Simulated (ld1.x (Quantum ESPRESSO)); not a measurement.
**Pseudopotential generation for silicon: PAW, PBEsol**

Aim: build the potential from the settings below, then test how well it stands in for the atom: other configurations, scattering, ghost states and the plane-wave cutoff that it needs.

Method: ld1.x (Quantum ESPRESSO) 7.5, PBEsol, non-relativistic.

4 further runs of the same task are left out: 1 that didn't finish, 3 set aside as unsound or not needed.

**1. The design**

The settings as typed:

| Quantity | Value |
| --- | --- |
| element | silicon (Si, Z = 14) |
| type | PAW |
| frozen core | [Ne] |
| valence charge | 4 |
| reference configuration | 3s2 3p1.75 (charge +0.25) |
| partial waves | 3s (bound): rcut 1.20, rcutus 1.45 bohr; 3s channel at 3.2 Ry: rcut 1.20, rcutus 1.45 bohr; 3p (bound): rcut 1.40, rcutus 1.80 bohr; 3p channel at 1.6 Ry: rcut 1.40, rcutus 1.80 bohr; 3d channel at 3.52 Ry: rcut 1.25, rcutus 1.50 bohr |
| local potential | all-electron potential smoothed inside 1.20 bohr (lloc = -1) |
| core correction | a·sin(br)/r model core, default radius (core density twice the valence density) |
| augmentation charge | BESSEL, radius 1.05 bohr |

**2. The generation run**

Si.in

```
 &input
   title='Si', zed=14., rel=0, dft='PBESOL', iswitch=3,
   config='[Ne] 3s2 3p1.75 3d-2',
   nld=3, rlderiv=1.95, eminld=-3.0, emaxld=5.0, deld=0.02
 /
 &inputp
   pseudotype=3, lpaw=.true., tm=.true., lloc=-1, rcloc=1.20,
   nlcc=.true.,
   which_augfun='BESSEL', rmatch_augfun=1.05,
   file_pseudopw='Si.UPF', file_wfcaegen='ae.wfc', file_wfcncgen='nc.wfc', file_beta='beta', file_chi='chi', file_wfcusgen='us.wfc'
 /
5
3S  1  0   2.00   0.00  1.20  1.45  0.0
3S  1  0   0.00   3.20  1.20  1.45  0.0
3P  2  1   1.75   0.00  1.40  1.80  0.0
3P  2  1   0.00   1.60  1.40  1.80  0.0
3D  3  2  -2.00   3.52  1.25  1.50  0.0
 &test
   configts(1)='3s2 3p1.75'
 /
```

Command:

```console
$ ld1.x < Si.in > Si.out
```

Output in Si.out (without the banner and most projector matrices):

```text
     Program LD1 v.7.5

     !!!!!!!!!!!!!!!!!!! WARNING !!!!!!!!!!!!!!!!!!!!!!!
     Message from routine ld1_readin:
     US requires at least two energies per channel 3D
     !!!!!!!!!!!!!!!!!!!!!!!!!!!!!!!!!!!!!!!!!!!!!!!!!!!
     --------------------------- All-electron run ----------------------------

     Si

     atomic number is 14.00
     dft =PBESOL   lsd =0 sic =0 latt =0  beta=0.20 tr2=1.0E-14
     Exchange-correlation= PBESOL
                           (   1   4  10   8   0   0   0)
     mesh =1141 r(mesh) = 100.57892 a.u. xmin = -7.00 dx = 0.01250
     1 Ry =  13.60569312 eV

     n l     nl                  e(Ry)          e(Ha)          e(eV)
     1 0     1S 1( 2.00)      -130.8099       -65.4050     -1779.7598
     2 0     2S 1( 2.00)       -10.3341        -5.1670      -140.6021
     2 1     2P 1( 6.00)        -7.1725        -3.5863       -97.5873
     3 0     3S 1( 2.00)        -0.9279        -0.4639       -12.6243
     3 1     3P 1( 1.75)        -0.4270        -0.2135        -5.8093

     final scf error:  2.6E-15 reached in  21 iterations

     Etot =    -577.244956 Ry,    -288.622478 Ha,   -7853.817723 eV

     Ekin =     576.265242 Ry,     288.132621 Ha,    7840.488038 eV
     Encl =   -1375.015177 Ry,    -687.507588 Ha,  -18708.034534 eV
     Eh   =     261.482936 Ry,     130.741468 Ha,    3557.656584 eV
     Exc  =     -39.977957 Ry,     -19.988978 Ha,    -543.927812 eV

     normalization and overlap integrals

     s(1S/1S) =  1.000000  <r> =   0.1118  <r2> =    0.0168  r(max) =   0.0732
     s(2S/2S) =  1.000000  <r> =   0.5707  <r2> =    0.3892  r(max) =   0.4543
     s(2P/2P) =  1.000000  <r> =   0.5385  <r2> =    0.3660  r(max) =   0.3861
     s(3S/3S) =  1.000000  <r> =   2.1450  <r2> =    5.3462  r(max) =   1.7744
     s(3P/3P) =  1.000000  <r> =   2.6878  <r2> =    8.6101  r(max) =   2.1137

     ------------------------ End of All-electron run ------------------------

     --------------------- Generating PAW atomic setup --------------------

      Generating local potential from pseudized AE potential:
      Matching radius rcloc =   1.2000

      Local pseudo, rcloc= 1.204 Estimated cut-off energy=    16.47 Ry

      Computing core charge for nlcc:

       r > 1.13 : true rho core
       r < 1.13 : rho core = a sin(br)/r    a=   2.81  b=   2.40

      Integrated core pseudo-charge :   1.68
      Wfc-us  3S rcutus= 1.435  Estimated cut-off energy=    19.97 Ry
      Wfc-us  3S rcutus= 1.435  Estimated cut-off energy=    26.16 Ry
      Wfc-us  3P rcutus= 1.797  Estimated cut-off energy=    22.56 Ry
      Wfc-us  3P rcutus= 1.797  Estimated cut-off energy=    26.48 Ry
      Wfc-us  3D rcutus= 1.508  Estimated cut-off energy=    52.91 Ry

     Required augmentation: BESSEL   radius:    1.050000
     Suggested rho cutoff for augmentation:  87.89 Ry

     Estimated PAW energy =  -45.016862 Ryd

     The PAW screened D coefficients
     0.46712     0.79071     0.00000     0.00000     0.00000
     0.79071     1.30735     0.00000     0.00000     0.00000
     0.00000     0.00000     0.32416     0.43374     0.00000
     0.00000     0.00000     0.43374     0.58704     0.00000
     0.00000     0.00000     0.00000     0.00000     0.02115

     The PAW descreened D coefficients (US)
     0.75617     0.98061     0.00000     0.00000     0.00000
     0.98061     1.29006     0.00000     0.00000     0.00000
     0.00000     0.00000     0.23795     0.25967     0.00000
     0.00000     0.00000     0.25967     0.29238     0.00000
     0.00000     0.00000     0.00000     0.00000     0.42553

     ------------------- End of pseudopotential generation -------------------

     [... the all-electron block is printed once more ...]


     Computing logarithmic derivative in   1.94880
     Computing logarithmic derivative in   1.94880
     Computing the partial wave expansion
     R is outside the sphere for l=    0 j= 0.00
     R is outside the sphere for l=    0 j= 0.00
     R is outside the sphere for l=    1 j= 0.00
     R is outside the sphere for l=    1 j= 0.00
     R is outside the sphere for l=    2 j= 0.00

     ---------------------- Testing the pseudopotential ----------------------

     Si

     atomic number is 14.00   valence charge is  4.00
     dft = SLA  PW   PSX  PSC   lsd =0 sic =0 latt =0  beta=0.20 tr2=1.0E-14
     mesh =1141 r(mesh) = 100.57892 xmin = -7.00 dx = 0.01250

     n l     nl             e AE (Ry)        e PS (Ry)    De AE-PS (Ry)
     1 0     3S   1( 2.00)       -0.92787       -0.92786       -0.00000
     2 1     3P   1( 1.75)       -0.42698       -0.42698        0.00000

     eps = 1.6E-15  iter =  3

     Etot =    -577.244956 Ry,    -288.622478 Ha,   -7853.817723 eV
     Etotps =   -45.016861 Ry,     -22.508431 Ha,    -612.485600 eV

     Ekin =      10.217140 Ry,       5.108570 Ha,     139.011266 eV
     Encl =     -20.585319 Ry,     -10.292659 Ha,    -280.077532 eV
     Ehrt =       5.329277 Ry,       2.664638 Ha,      72.508505 eV
     Ecxc =     -39.977959 Ry,     -19.988979 Ha,    -543.927839 eV
     (Ecc =      -1.717313 Ry,      -0.858656 Ha,     -23.365228 eV)

     ---------------------- End of pseudopotential test ----------------------
```

Wall time 0.51 s (1 thread, shared host). This counts the later configuration tests of the new file too.

Partial waves on a coarse radial grid (AE all-electron, PS pseudo):

| r (bohr) | 3p AE | 3p PS |
| --- | --- | --- |
| 0.090 | -0.0905 | 0.0038 |
| 0.180 | -0.2038 | 0.0149 |
| 0.270 | -0.2618 | 0.0330 |
| 0.360 | -0.2635 | 0.0576 |
| 0.450 | -0.2243 | 0.0879 |
| 0.540 | -0.1596 | 0.1228 |
| 0.630 | -0.0813 | 0.1615 |
| 0.720 | 0.0024 | 0.2029 |
| 0.810 | 0.0862 | 0.2460 |
| 0.900 | 0.1666 | 0.2896 |
| 0.990 | 0.2415 | 0.3331 |
| 1.080 | 0.3099 | 0.3754 |
| 1.170 | 0.3712 | 0.4161 |
| 1.260 | 0.4256 | 0.4545 |
| 1.350 | 0.4730 | 0.4901 |
| 1.440 | 0.5137 | 0.5225 |
| 1.530 | 0.5478 | 0.5516 |
| 1.620 | 0.5757 | 0.5768 |
| 1.710 | 0.5978 | 0.5980 |
| 1.800 | 0.6147 | 0.6147 |
| 1.890 | 0.6267 | 0.6267 |
| 1.980 | 0.6344 | 0.6344 |
| 2.070 | 0.6382 | 0.6382 |
| 2.160 | 0.6387 | 0.6387 |
| 2.250 | 0.6361 | 0.6361 |
| 2.340 | 0.6309 | 0.6309 |

**3. Configuration tests**

Si.test.in

```
 &input
   title='Si', zed=14., rel=0, dft='PBESOL', iswitch=2,
   config='[Ne] 3s2 3p1.75 3d-2'
 /
 &test
   file_pseudo='Si.UPF', nconf=8,
   configts(1)='3s2 3p1.75',
   configts(2)='3s2 3p2',
   configts(3)='3s2 3p1',
   configts(4)='3s2 3p0',
   configts(5)='3s1 3p3',
   configts(6)='3s2 3p2.3',
   configts(7)='3s2 3p1.5',
   configts(8)='3s1 3p2'
 /
```

Command:

```console
$ ld1.x < Si.test.in > Si.test.out
```

Si.test.out, the pseudopotential blocks:

```text
     ---------------------- Testing the pseudopotential ----------------------

     Si

     atomic number is 14.00   valence charge is  4.00
     dft =SLA  PW   PSX  PSC   lsd =0 sic =0 latt =0  beta=0.20 tr2=1.0E-14
     mesh =1141 r(mesh) = 100.57892 xmin = -7.00 dx = 0.01250

     n l     nl             e AE (Ry)        e PS (Ry)    De AE-PS (Ry)
     1 0     3S   1( 2.00)       -0.92787       -0.92786       -0.00000
     2 1     3P   1( 1.75)       -0.42698       -0.42698        0.00000

     eps = 1.7E-15  iter =  3

     Etot =    -577.244956 Ry,    -288.622478 Ha,   -7853.817724 eV
     Etotps =   -45.016861 Ry,     -22.508431 Ha,    -612.485600 eV

     Ekin =      10.217140 Ry,       5.108570 Ha,     139.011266 eV
     Encl =     -20.585319 Ry,     -10.292659 Ha,    -280.077532 eV
     Ehrt =       5.329277 Ry,       2.664638 Ha,      72.508505 eV
     Ecxc =     -39.977959 Ry,     -19.988979 Ha,    -543.927839 eV
     (Ecc =      -1.717313 Ry,      -0.858656 Ha,     -23.365228 eV)

     ---------------------- End of pseudopotential test ----------------------
```

7 tests gave no usable energy difference (3s2 3p2; 3s2 3p1; 3s2 3p0; 3s1 3p3; others); the test run stopped with "negative rho".

**4. Does it scatter like the atom?**

Taken from the files of the generation run. The phase is arctan(r·u′/u) with u = r·R, unwrapped, with energies in Ry. A pole is an energy at which the radial function vanishes at the test radius. The pseudo phase is shifted by a multiple of π to meet the all-electron one at the reference energy. Levels narrower than the energy grid can be missing from the poles. The last column is the largest difference on the grid between −1 and +1 Ry.

| channel | radius (bohr) | reference (Ry) | poles AE | poles PS | window around the reference with phases within 0.05 rad (Ry) | largest difference near zero (rad) |
| --- | --- | --- | --- | --- | --- | --- |
| s | 1.95 | -0.93 | 2.27 | 2.27 | the whole range | 0.000 |
| p | 1.95 | -0.43 | 3.20 | 3.19 | the whole range | 0.000 |
| d | 1.95 | 3.52 | 3.72 | 3.72 | above 1.4 | 0.078 |

Phases (rad) along the scan:

| E (Ry) | d AE | d PS | s AE | s PS |
| --- | --- | --- | --- | --- |
| -3.00 | 1.280 | 1.283 | 1.113 | 1.131 |
| -2.52 | 1.256 | 1.259 | 1.018 | 1.022 |
| -2.04 | 1.225 | 1.230 | 0.855 | 0.858 |
| -1.56 | 1.184 | 1.191 | 0.543 | 0.544 |
| -1.08 | 1.126 | 1.136 | -0.053 | -0.053 |
| -0.60 | 1.040 | 1.055 | -0.717 | -0.717 |
| -0.12 | 0.896 | 0.921 | -1.097 | -1.096 |
| 0.36 | 0.623 | 0.669 | -1.290 | -1.290 |
| 0.84 | 0.070 | 0.148 | -1.403 | -1.402 |
| 1.32 | -0.650 | -0.594 | -1.476 | -1.476 |
| 1.80 | -1.087 | -1.067 | -1.530 | -1.529 |
| 2.28 | -1.305 | -1.298 | -1.571 | -1.571 |
| 2.76 | -1.428 | -1.426 | -1.607 | -1.607 |
| 3.24 | -1.510 | -1.510 | -1.639 | -1.639 |
| 3.72 | -1.571 | -1.571 | -1.669 | -1.669 |
| 4.20 | -1.622 | -1.621 | -1.700 | -1.700 |
| 4.68 | -1.669 | -1.666 | -1.734 | -1.733 |

**5. Cutoff and ghost test in a Bessel basis**

A separate test, outside the generator: the pseudo-atom's Hamiltonian at the reference potential is diagonalised in spherical Bessel functions j_l(qr) that vanish at 20 bohr, with q² up to the cutoff.

All-electron valence levels (Ry): 3s -0.9279, 3p -0.4270. The lowest levels of each channel (Ry) by cutoff; the last column sums, over occupied levels, occupation times the distance from the level at 400 Ry. A positive value at high cutoff is not a bound level.

| cutoff (Ry) | s #1 | s #2 | p #1 | d #1 | f #1 | Σ f·Δε (mRy) |
| --- | --- | --- | --- | --- | --- | --- |
| 8 | -0.9158 | -0.0851 | -0.4262 | 0.0060 | 0.0731 | 25.7 |
| 10 | -0.9219 | -0.0856 | -0.4268 | 0.0057 | 0.0731 | 12.4 |
| 12 | -0.9252 | -0.0858 | -0.4269 | 0.0055 | 0.0731 | 5.5 |
| 15 | -0.9267 | -0.0859 | -0.4269 | 0.0054 | 0.0731 | 2.5 |
| 18 | -0.9273 | -0.2373 | -0.4269 | 0.0052 | 0.0731 | 1.4 |
| 21 | -1.1469 | -0.9273 | -0.4269 | 0.0051 | 0.0731 | 1.3 |
| 25 | -1.8337 | -0.9274 | -0.4270 | 0.0051 | 0.0731 | 1.1 |
| 30 | -2.5101 | -0.9275 | -0.4270 | 0.0050 | 0.0731 | 0.7 |
| 35 | -2.8849 | -0.9277 | -0.4270 | 0.0050 | 0.0731 | 0.3 |
| 40 | -3.0745 | -0.9278 | -0.4270 | 0.0049 | 0.0731 | 0.1 |
| 400 | -3.2161 | -0.9279 | -0.4270 | 0.0049 | 0.0731 | 0.0 |

The sum stays within 10 mRy from 12 Ry and within 1 mRy from 30 Ry. The sum leaves out empty levels, which can need more. Ghost test: ghost state, bound below the all-electron valence or empty levels of the same l: s at -43.8 eV.

**6. Summary of results**

```
                                                quantity                        value
               cutoffs for 10 and 1 mRy, occupied levels              12 Ry and 30 Ry
                                            bound ghosts               s at -43.76 eV
                                     configuration tests  no usable energy difference
largest phase difference near zero energy, channels read                    0.078 rad
         lowest eigenvalue of the overlap (Bessel basis)                    0.585 (s)
```

A bound ghost (s) makes it unfit for use: electrons can fall into a state that the atom doesn't have. The test run broke off, so later configurations gave nothing; no test gave an energy difference. The potential is soft on the atom at that tolerance: the looser tolerance needs 12 Ry. The slowest occupied level is 3s: taken alone it needs 18 Ry to come within 1 mRy, against 8 Ry for 3p. Of the channels read, d scatters worst near zero energy, by up to 0.08 rad. These are tests on the free atom; a crystal test is still owed.
